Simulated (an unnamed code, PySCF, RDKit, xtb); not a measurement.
# CHAlNSe: a search for the lowest isomer

Task: start from the formula CHAlNSe (odd number of electrons), draw up candidate structures, narrow them down in stages, and characterise the one that lies lowest at 298.15 K.

The funnel: GFN2-xTB relaxations, single points with a density functional, relaxations at PBE0-D3(BJ)/def2-SVP, harmonic vibrations, and a last energy at a higher level. All values are calculated.

3 further runs of the same task are left out: 1 that didn't finish, 2 set aside as unsound or not needed.

### 1 Drawing up candidates

All bonding patterns within simple valence rules are listed by program: one Lewis structure each, at most two rings and one unusual centre or charged pair. O–O, O–halogen and N–halogen bonds and N–N–N chains are not drawn. That gives 96 candidates, of which 5 could not be built in three dimensions.

c001 [C]1=[Se@@]2[AlH][N@]12; c023 N#[C][Al][SeH]; c024 [Al]1[C]2=[SeH][N@]12; c037 N#[Se]#[C][AlH]; c056 [Al]1[C@@H]2[Se][N@]12; c060 [Al][Se@@H]1[C]=N1; c066 [Se][C@@H]1[N-][Al+]1; c084 [C-]1=[N+]=[SeH][Al]1; c095 [Se][Al]1[C-]=[NH+]1; c105 N=[Se]=[C][Al]; c110 N#[Se]1=[CH][Al]1; c113 [Al][Se]1C=N1; c133 [N]1=[C]2[SeH][Al]12; c151 N#C[Se][AlH]; c159 N#[Se][CH][Al]; c165 [Al]/[C]=N/[SeH]; c170 [N]=C[Se][Al]; c182 [C-]#[N+][AlH][Se]; c203 [C-]1=[N+]2[SeH][Al]12; c206 [Al][N@]1[C]=[SeH]1; c217 [AlH][C]#[N+][Se-]; c238 C1=[N][Al][Se]1; c247 [CH]=[N+]([Al])[Se-]; c250 [Al]1[C-]2[Se][N@H+]12; c272 [SeH][Al]1[C]=[N]1; c277 [CH]1[N@]2[Se][Al]12; c280 C#[Se]1=[N][Al]1; c293 [C-]#[N+][Se][AlH]; c296 [Al][C@@H]1[N][Se]1; c306 [AlH][N]=C=[Se]; c329 [C-]1=[NH+][Se][Al]1; c349 [CH]1=N[Se][Al]1; c354 [AlH][C]1=N[Se]1; c358 [N]1[C]2=[Se+][Al@H-]12; c385 [Se-][N+]1=[C][AlH]1; c387 [C]#[Se]1=[N][AlH]1; c400 [Al]/[N]=[C]\[SeH]; c401 [Se]=[C]1[NH][Al]1; c407 [CH]1[Al]2[N]=[Se@]12; c408 [C]#[Se][NH][Al]; and 51 more.

Candidates are built by distance geometry, with a force field where one applies, in up to four conformers (letters a to d). 16 starts with atoms placed at random are added, to find patterns that the rules miss.

### 2 First filter: tight binding

All 110 starts are relaxed the same way. One of them, c178 (atoms placed at random), in full:

The input, start.xyz:

```xyz
5
c178
C     -0.049720    -0.869790     0.726470
Al     1.736730    -1.076610    -0.147790
N      0.074580     0.567880     1.733860
Se    -0.949340    -0.785700    -1.386610
H     -0.550880     0.639830    -1.767300
```

Run with:

```bash
$ xtb start.xyz --gfn 2 --opt --uhf 1
```

The log of the run, shortened:

```text
* xtb version 6.7.1
[...]
          :  # basis functions                  29          :
[...]
          :  # electrons                        19          :
[...]
          :  Hamiltonian                  GFN2-xTB          :
[...]
          :  net charge                          0          :
          :  unpaired electrons                  1          :
[...]
   *** convergence criteria satisfied after 26 iterations ***
[...]
   *** GEOMETRY OPTIMIZATION CONVERGED AFTER 39 ITERATIONS ***
[...]
   *** convergence criteria satisfied after 3 iterations ***
[...]
         ::                     SUMMARY                     ::
         :::::::::::::::::::::::::::::::::::::::::::::::::::::
         :: total energy              -9.721023815227 Eh    ::
         :: gradient norm              0.000394490695 Eh/a0 ::
         :: HOMO-LUMO gap              1.839176168528 eV    ::
         ::.................................................::
         :: SCC energy                -9.839404275347 Eh    ::
         :: -> isotropic ES            0.020305787907 Eh    ::
         :: -> anisotropic ES          0.004264279728 Eh    ::
         :: -> anisotropic XC          0.014390115062 Eh    ::
         :: -> dispersion             -0.003083334979 Eh    ::
         :: repulsion energy           0.118380460120 Eh    ::
         :: add. restraining           0.000000000000 Eh    ::
         :: total charge               0.000000000000 e     ::
         :::::::::::::::::::::::::::::::::::::::::::::::::::::
[...]
        10        1.0000           -0.3397722              -9.2457 (HOMO)
        11                         -0.2721837              -7.4065 (LUMO)
[...]
     #   Z          covCN         q      C6AA      α(0)
     1   6          1.746    -0.030    32.109     9.165
     2  13          1.674     0.352   189.860    33.733
     3   7          0.911    -0.182    24.936     7.222
     4  34          1.763    -0.296   245.770    27.319
     5   1          0.925     0.156     1.350     1.817
[...]
     #   Z sym  total        # sym  WBO       # sym  WBO       # sym  WBO
 ---------------------------------------------------------------------------
     1   6      3.773 --     3      2.846     2      0.874
     2  13      2.419 --     4      1.272     1      0.874     3      0.195
     3   7      3.067 --     1      2.846     2      0.195
     4  34      2.247 --     2      1.272     5      0.897
     5   1      0.976 --     4      0.897
 ---------------------------------------------------------------------------
[...]
molecular dipole:
                 x           y           z       tot (Debye)
 q only:        0.288      -0.471      -0.240
   full:        0.375      -0.643      -0.386       2.131
molecular quadrupole (traceless):
[...]
          | TOTAL ENERGY               -9.721023815227 Eh   |
          | GRADIENT NORM               0.000394490695 Eh/α |
          | HOMO-LUMO GAP               1.839176168528 eV   |
           -------------------------------------------------
[...]
```

### 3 The minima found

110 of the 110 relaxations converged; 63 ended on a minimum already found. 47 distinct structures remain, the lowest 22 here:

| label | start | SMILES after | spin | energy (kcal/mol) | note |
| --- | --- | --- | --- | --- | --- |
| c681 | random and drawn | [AlH][N]=C=[Se] | doublet | 0.0 |  |
| c748a | drawn and random | [C-]#[N+][AlH][Se] | doublet | 0.7 | bonds changed |
| c761a | drawn | [CH][N][Al][Se] ‡ | doublet | 4.9 | bonds changed |
| c450a | drawn | [CH][N][Al][Se] ‡ | doublet | 5.8 |  |
| c776a | drawn | N#[C][AlH][Se] | doublet | 6.1 | bonds changed |
| c610a | drawn | [Se][Al]1[CH]=[N]1 | doublet | 11.0 | bonds changed |
| c170a | drawn | [CH]1[N][Al][Se]1 ‡ | doublet | 12.0 | bonds changed |
| c787a | drawn and random | [Se][AlH]1[C][N]1 ‡ | doublet | 13.1 | bonds changed |
| c513b | drawn | [NH][C][Al][Se] ‡ | doublet | 18.9 |  |
| c513a | drawn | [NH][C][Al][Se] ‡ | doublet | 19.1 |  |
| c908 | random and drawn | [Al][N][CH][Se] ‡ | doublet | 20.5 |  |
| c496a | drawn | [C-]#[N+][Al][SeH] | doublet | 27.4 |  |
| c540 | random | [C-]#[N+][Al][SeH] | doublet | 28.1 |  |
| c401a | drawn and random | [Se]=[C]1[NH][Al]1 | doublet | 28.4 |  |
| c176 | random and drawn | [C]1[NH][Al][Se]1 | doublet | 29.3 |  |
| c151a | drawn | [N]=[C]1[AlH][Se]1 | doublet | 29.6 | bonds changed |
| c538b | drawn | [NH][C][Al][Se] ‡ | doublet | 32.7 | bonds changed |
| c023a | drawn | N#[C][Al][SeH] | doublet | 34.3 |  |
| c868a | drawn | [AlH][C][N][Se] ‡ | doublet | 34.4 | bonds changed |
| c349a | drawn | [CH]1=N[Se][Al]1 | doublet | 34.8 |  |
| c178 | random and drawn | N#[C][Al][SeH] | doublet | 35.0 |  |
| c272a | drawn | [SeH][Al]1[C]=[N]1 | doublet | 38.3 |  |

‡ marks the bonded skeleton alone, with all bonds drawn single: no Lewis structure was assigned that passes a check against the bond lengths.

GFN2-xTB has no spin polarisation, so it can't rank spin states and is rough for open shells.

### 4 Single points on the low minima

A choice of the minima (the low ones first, few conformers of a pattern, up to a cap) and the lowest that fell apart get a single point at r2SCAN-D4/def2-SVP on the tight-binding geometry, and one at HF/STO-3G for comparison. Within 40 kcal/mol but not screened, among others: c538b, c023a, c868a, c349a, c178, c272a. The first, c681:

The input, input.yaml:

```yaml
crystal:
  periodic: [false, false, false]
  atoms:
    - {symbol: C, position_ang: [-0.124646, -0.434081, -1.388107]}
    - {symbol: Al, position_ang: [1.005974, 0.155684, 1.335118]}
    - {symbol: "N", position_ang: [0.335197, -0.234821, -0.295377]}
    - {symbol: Se, position_ang: [-0.765225, -0.724436, -2.916315]}
    - {symbol: H, position_ang: [0.968000, 1.635433, 1.870091]}
basis:
  gaussian: {orbitals: def2-SVP}
magnetization: {spin_polarized: true, initial_magnetization: 1}
hamiltonian: {xc: r2scan, dispersion: d4}
scf: {lower_state_search: off}
```

Run with:

```bash
$ dft run input.yaml --threads 1 --pin off --max-ram 2610MiB --events-out events.jsonl --progress --plain --runs-dir runs
```

The log of the run, shortened:

```text
Warning: RAYON_NUM_THREADS=1 ignored (pool sized by the plan → 1); use --threads N
Functional definition: r2SCAN
  name "r2SCAN"
[...]
927 factors; their error is unknown
[...]
mean field -74475.03508775 eV, -2736.9070584828 hartree, gradient 5.6e-6 eV, S^2 0.753826; 0 other end points of the search recorded, 0 dependent functions left out
reference -74475.03510125 eV, -2736.9070589792 hartree; 31, 30 occupied and 52, 53 virtual orbitals, 927 factors
Total energy: -74475.06533485 eV, -2736.9081700434 hartree
Checks for a lower state left out: stability, starts, cluster_reference, orbital_swaps, neighbouring_geometries, increment
```

Wall time 5.1 s (1 thread of Arm Neoverse V1, shared host).

Relative energies in kcal/mol, each column from its lowest structure that stays in one piece:

| label | SMILES | spin | GFN2-xTB | HF/STO-3G | r2SCAN-D4/def2-SVP |
| --- | --- | --- | --- | --- | --- |
| c496a | [C-]#[N+][Al][SeH] | doublet | 27.4 | 27.1 | 0.0 |
| c540 | [C-]#[N+][Al][SeH] | doublet | 28.1 | 26.7 | 0.1 |
| c748a | [C-]#[N+][AlH][Se] | doublet | 0.7 | 0.0 | 0.2 |
| c776a | N#[C][AlH][Se] | doublet | 6.1 | 2.6 | 2.2 |
| c681 | [AlH][N]=C=[Se] | doublet | 0.0 | 47.6 | 5.3 |
| c170a | [CH]1[N][Al][Se]1 ‡ | doublet | 12.0 | 45.5 | 9.4 |
| c610a | [Se][Al]1[CH]=[N]1 | doublet | 11.0 | 66.2 | 11.0 |
| c450a | [CH][N][Al][Se] ‡ | doublet | 5.8 | 66.8 | 11.5 |
| c761a | [CH][N][Al][Se] ‡ | doublet | 4.9 | 70.1 | 12.1 |
| c787a | [Se][AlH]1[C][N]1 ‡ | doublet | 13.1 | 38.9 | 14.7 |
| c176 | [C]1[NH][Al][Se]1 | doublet | 29.3 | 67.1 | 19.9 |
| c513a | [NH][C][Al][Se] ‡ | doublet | 19.1 | 81.4 | 20.7 |
| c401a | [Se]=[C]1[NH][Al]1 | doublet | 28.4 | 74.4 | 21.6 |
| c513b | [NH][C][Al][Se] ‡ | doublet | 18.9 | 89.4 | 21.7 |
| c151a | [N]=[C]1[AlH][Se]1 | doublet | 29.6 | 55.6 | 26.4 |
| c908 | [Al][N][CH][Se] ‡ | doublet | 20.5 | 69.5 | 29.7 |

‡ marks the bonded skeleton alone, with all bonds drawn single: no Lewis structure was assigned that passes a check against the bond lengths.

Measured from c496a, GFN2-xTB misplaces c908 by 37 kcal/mol against r2SCAN-D4/def2-SVP, so minima dropped on its energies alone could hide the lowest isomer.

### 5 Relaxing the best candidates

6 candidates are relaxed at PBE0-D3(BJ)/def2-SVP (chosen among the lowest in one piece). The first, c496a:

The input, input.yaml:

```yaml
crystal:
  periodic: [false, false, false]
  atoms:
    - {symbol: C, position_ang: [-0.094038, -4.984055, 2.162203]}
    - {symbol: Al, position_ang: [-0.658251, -2.139506, 2.923859]}
    - {symbol: "N", position_ang: [-0.274278, -3.848429, 2.418136]}
    - {symbol: Se, position_ang: [0.264399, -0.190644, 1.957308]}
    - {symbol: H, position_ang: [-0.548921, 0.552608, 2.905524]}
basis:
  gaussian:
    orbitals: def2-SVP
magnetization:
  spin_polarized: true
  initial_magnetization: 1
hamiltonian:
  xc: {name: PBE0}
  dispersion: d3bj
relax:
  f_tol: 0.003
```

Run with:

```bash
$ dft run input.yaml --threads 1 --pin off --max-ram 2610MiB --events-out events.jsonl --progress --plain --runs-dir runs
```

The log of the run, shortened:

```text
Warning: RAYON_NUM_THREADS=1 ignored (pool sized by the plan → 1); use --threads N
[...]
Functional definition: PBE0
  name "PBE0"
[...]
878 factors; integrals over basis functions are off by at most 2.6e-4 eV
[...]
mean field -74463.68715134 eV, -2736.4900295117 hartree, gradient 5.9e-5 eV, S^2 0.752852; 0 other end points of the search recorded, 0 dependent functions left out
[...]
reference -74463.68717596 eV, -2736.4900304164 hartree; 31, 30 occupied and 52, 53 virtual orbitals, 878 factors
relax step   1: F+E_penalty+E_count = -74463.80581233 eV  Δ(F+E_penalty+E_count) = +0.000e0 eV  max|allowed force component| = 7.053e-1 eV/Å  Δτ_max = 0.0000 Å  (32 SCF iters, accepted)
[...]
relax step   3: F+E_penalty+E_count = -74463.84093083 eV  Δ(F+E_penalty+E_count) = +1.516e-2 eV  max|allowed force component| = 7.306e-1 eV/Å  Δτ_max = 0.1949 Å  (34 SCF iters, rejected (line search))
[...]
878 factors; integrals over basis functions are off by at most 2.6e-4 eV
mean field -74463.75027227 eV, -2736.4923491633 hartree, gradient 3.8e-5 eV, S^2 0.752644; 1 other end points of the search recorded, 0 dependent functions left out
[...]
reference -74463.75029600 eV, -2736.4923500354 hartree; 31, 30 occupied and 52, 53 virtual orbitals, 878 factors
Total energy: -74463.87307733 eV, -2736.4968621657 hartree
Atom 0 at    -0.008494    -4.884083     2.072042 Å, force     0.000116    -0.000992    -0.000188 eV/Å
Atom 1 at    -0.787311    -2.159697     3.067804 Å, force     0.000078    -0.000591    -0.000129 eV/Å
Atom 2 at    -0.275937    -3.786448     2.420617 Å, force    -0.000278     0.001406     0.000403 eV/Å
Atom 3 at     0.232809    -0.380802     1.983089 Å, force     0.000176     0.000285    -0.000194 eV/Å
Atom 4 at    -0.472156     0.601005     2.823478 Å, force    -0.000093    -0.000108     0.000107 eV/Å
Dipole moment:    -0.311581     0.632250     0.379581 e Å
```

Wall time 60 s (1 thread of Arm Neoverse V1, shared host).

Energy change by step (eV): 0.0000, -0.0503, -0.0351, -0.0571, -0.0663, -0.0670, -0.0672, -0.0672, -0.0672.

After the run. Bond lengths: C1–N3 1.182 Å, Al2–N3 1.824 Å, Al2–Se4 2.320 Å, Se4–H5 1.472 Å. Angles: C1–N3–Al2 174.9°, N3–Al2–Se4 113.2°, Al2–Se4–H5 91.9°.

### 6 After refinement

| label | spin | r2SCAN-D4/def2-SVP (kcal/mol) | PBE0-D3(BJ)/def2-SVP, relaxed (kcal/mol) | time |
| --- | --- | --- | --- | --- |
| c748a | doublet | 0.2 | 0.0 | 58 s |
| c496a | doublet | 0.0 | 0.0 | 60 s |
| c776a | doublet | 2.2 | 0.6 | 45 s |
| c540 | doublet | 0.1 | 0.8 | 58 s |
| c681 | doublet | 5.3 | 8.1 | 57 s |
| c170a | doublet | 9.4 | 8.9 | 54 s |

c748a: Bond lengths: C1–N3 1.181 Å, Al2–N3 1.813 Å, Al2–Se4 2.294 Å, Al2–H5 1.571 Å. Angles: C1–N3–Al2 179.9°, N3–Al2–Se4 115.9°, N3–Al2–H5 120.4°, Se4–Al2–H5 123.7°.

c496a: Bond lengths: C1–N3 1.182 Å, Al2–N3 1.824 Å, Al2–Se4 2.320 Å, Se4–H5 1.472 Å. Angles: C1–N3–Al2 174.9°, N3–Al2–Se4 113.2°, Al2–Se4–H5 91.9°.

c776a: Bond lengths: C1–Al2 1.938 Å, C1–N3 1.162 Å, Al2–Se4 2.292 Å, Al2–H5 1.573 Å. Angles: C1–Al2–Se4 115.2°, Al2–C1–N3 179.7°, C1–Al2–H5 121.7°, Se4–Al2–H5 123.1°.

c540: Bond lengths: C1–N3 1.182 Å, Al2–N3 1.826 Å, Al2–Se4 2.324 Å, Se4–H5 1.474 Å. Angles: C1–N3–Al2 175.7°, N3–Al2–Se4 114.8°, Al2–Se4–H5 90.3°.

### 7 Harmonic analysis of the finalists

The lowest few in one piece go on as finalists (c681, c170a drop out). Harmonic vibrations at PBE0-D3(BJ)/def2-SVP test each finalist and give the zero-point energy and the thermal terms. The first, c748a:

The input, input.yaml:

```yaml
basis:
  gaussian: {orbitals: def2-SVP}
crystal:
  periodic: [false, false, false]
  atoms:
    - symbol: C
      position_ang: [-1.317475, -3.246836, 0.653284]
    - symbol: Al
      position_ang: [-0.137354, -1.764948, 2.971880]
    - symbol: "N"
      position_ang: [-0.853090, -2.661445, 1.568385]
    - symbol: Se
      position_ang: [2.065490, -2.214067, 3.427979]
    - symbol: H
      position_ang: [-1.009927, -0.752124, 3.796604]
magnetization: {spin_polarized: true, initial_magnetization: 1}
hamiltonian: {xc: pbe0, dispersion: d3bj}
scf: {lower_state_search: off}
phonons: {}
```

Run with:

```bash
$ dft run input.yaml --threads 1 --pin off --max-ram 2610MiB --events-out events.jsonl --progress --plain --runs-dir runs
```

The log of the run, shortened:

```text
Warning: RAYON_NUM_THREADS=1 ignored (pool sized by the plan → 1); use --threads N
[... 2 set-up lines as earlier in the session ...]
[...]
875 factors; integrals over basis functions are off by at most 2.1e-4 eV
[...]
mean field -74463.76456022 eV, -2736.4928742356 hartree, gradient 9.2e-6 eV, S^2 0.753376; 0 other end points of the search recorded, 0 dependent functions left out
[...]
reference -74463.76458407 eV, -2736.4928751123 hartree; 31, 30 occupied and 52, 53 virtual orbitals, 875 factors
[...]
875 factors; integrals over basis functions are off by at most 2.1e-4 eV
[...]
mean field -74463.76448559 eV, -2736.4928714929 hartree, gradient 2.1e-6 eV, S^2 0.753376; 0 other end points of the search recorded, 0 dependent functions left out
[...]
reference -74463.76450944 eV, -2736.4928723696 hartree; 31, 30 occupied and 52, 53 virtual orbitals, 875 factors
[...]
reference -74463.76456356 eV, -2736.4928743582 hartree; 31, 30 occupied and 52, 53 virtual orbitals, 875 factors
Total energy: -74463.87314004 eV, -2736.4968644706 hartree
Atom 0 at    -1.317475    -3.246836     0.653284 Å, force    -0.000357     0.000000    -0.000162 eV/Å
Atom 1 at    -0.137354    -1.764948     2.971880 Å, force    -0.000295     0.000388     0.000281 eV/Å
Atom 2 at    -0.853090    -2.661445     1.568385 Å, force     0.000280    -0.000027     0.000112 eV/Å
Atom 3 at     2.065490    -2.214067     3.427979 Å, force    -0.000081     0.000143     0.000149 eV/Å
Atom 4 at    -1.009927    -0.752124     3.796604 Å, force     0.000452    -0.000504    -0.000381 eV/Å
Dipole moment:     0.172663     0.314912     0.457374 e Å
Vibrations: 89.89 187.82 231.52 393.37 447.21 611.92 664.30 2007.84 2195.72 cm⁻¹, zero-point energy 0.423381 eV
Checks for a lower state left out: stability, starts, cluster_reference, orbital_swaps, neighbouring_geometries, increment
```

It took 1.8 min on 1 thread of Arm Neoverse V1, shared host.

### 8 Zero-point energy and free-energy terms

At 298.15 K and 1 atm, ideal gas, rigid rotor and harmonic oscillator:

| label | SMILES | spin | point group | lowest mode (cm⁻¹) | zero-point (kcal/mol) | G − E (kcal/mol) |
| --- | --- | --- | --- | --- | --- | --- |
| c748a | [C-]#[N+][AlH][Se] | doublet | Cs | 90 | 9.8 | -9.8 |
| c496a | [C-]#[N+][Al][SeH] | doublet | Cs | 89 | 10.0 | -9.6 |
| c776a | N#[C][AlH][Se] | doublet | Cs | 83 | 9.9 | -9.6 |
| c540 | [C-]#[N+][Al][SeH] | doublet | Cs | 93 | 9.9 | -9.8 |

### 9 The final energy

Single points at CCSD(T)/def2-SVP + MP2/def2-TZVPP - MP2/def2-SVP on the refined geometries decide the order.

c748a, CCSD(T)/def2-SVP:

The input, input.yaml:

```yaml
basis:
  gaussian:
    orbitals: def2-SVP
crystal:
  periodic: [false, false, false]
  atoms:
    - {symbol: C, position_ang: [-1.317475, -3.246836, 0.653284]}
    - {symbol: Al, position_ang: [-0.137354, -1.764948, 2.971880]}
    - {symbol: "N", position_ang: [-0.853090, -2.661445, 1.568385]}
    - {symbol: Se, position_ang: [2.065490, -2.214067, 3.427979]}
    - {symbol: H, position_ang: [-1.009927, -0.752124, 3.796604]}
magnetization:
  spin_polarized: true
  initial_magnetization: 1
correlation:
  method: ccsd_t
  frozen_orbitals: {"N": 1, C: 1, Se: 9, Al: 5, H: 0}
scf:
  omitted_lower_state_checks: [cluster_reference]
```

Run with:

```bash
$ dft run input.yaml --threads 1 --pin off --max-ram 2610MiB --events-out events.jsonl --progress --plain --runs-dir runs
```

The log of the run, shortened:

```text
Warning: RAYON_NUM_THREADS=1 ignored (pool sized by the plan → 1); use --threads N
Functional definition: HF
  name "HF"
[...]
805 factors; integrals over basis functions are off by at most 1.1e-3 eV
[...]
mean field -74403.24173283 eV, -2734.2687013529 hartree, gradient 2.9e-6 eV, S^2 0.758048; 5 other end points of the search recorded, 0 dependent functions left out
16 core orbitals not correlated: weight in the atoms' cores, before any rotation towards them, 1.000 or more for the frozen orbitals, at most 0.000 for the correlated occupied ones
reference -74403.24173283 eV, -2734.2687013529 hartree; 15, 14 occupied and 52, 53 virtual orbitals, 805 factors
second order -14.18187451 eV of doubles, -0.00000000 eV of singles
cycle   1  -14.25990165 eV  change   -7.8e-2 eV  update   1.0e-1
[...]
cycle  12  -14.82373598 eV  change    1.7e-5 eV  update   2.8e-5
perturbative correction -0.51583833 eV, -0.0189567088 hartree
Total energy: -74418.58130714 eV, -2734.8324203112 hartree
Checks for a lower state left out: cluster_reference
```

Wall time 30 s (1 thread of Arm Neoverse V1, shared host).

### 10 c748a at MP2/def2-TZVPP

The input, input.yaml:

```yaml
crystal:
  periodic: [false, false, false]
  atoms:
    - {symbol: C, position_ang: [-1.317475, -3.246836, 0.653284]}
    - {symbol: Al, position_ang: [-0.137354, -1.764948, 2.971880]}
    - {symbol: "N", position_ang: [-0.853090, -2.661445, 1.568385]}
    - {symbol: Se, position_ang: [2.065490, -2.214067, 3.427979]}
    - {symbol: H, position_ang: [-1.009927, -0.752124, 3.796604]}
basis:
  gaussian: {orbitals: def2-TZVPP}
correlation: {method: mp2, frozen_orbitals: {"N": 1, C: 1, Se: 9, Al: 5, H: 0}}
magnetization: {spin_polarized: true, initial_magnetization: 1}
```

Run with:

```bash
$ dft run input.yaml --threads 1 --pin off --max-ram 2610MiB --events-out events.jsonl --progress --plain --runs-dir runs
```

The log of the run, shortened:

```text
Warning: RAYON_NUM_THREADS=1 ignored (pool sized by the plan → 1); use --threads N
[... 2 set-up lines as earlier in the session ...]
[...]
1052 factors; integrals over basis functions are off by at most 8.6e-4 eV
[...]
mean field -74416.64893467 eV, -2734.7614069329 hartree, gradient 2.4e-6 eV, S^2 0.760841; 5 other end points of the search recorded, 0 dependent functions left out
16 core orbitals not correlated: weight in the atoms' cores, before any rotation towards them, 1.000 or more for the frozen orbitals, at most 0.000 for the correlated occupied ones
reference -74416.64893467 eV, -2734.7614069329 hartree; 15, 14 occupied and 135, 136 virtual orbitals, 1052 factors
second order -16.94441607 eV of doubles, -0.00000000 eV of singles
Total energy: -74433.59335075 eV, -2735.3841027383 hartree
```

Wall time 32 s (1 thread of Arm Neoverse V1, shared host).

(Part 1 of 2 ends here.)
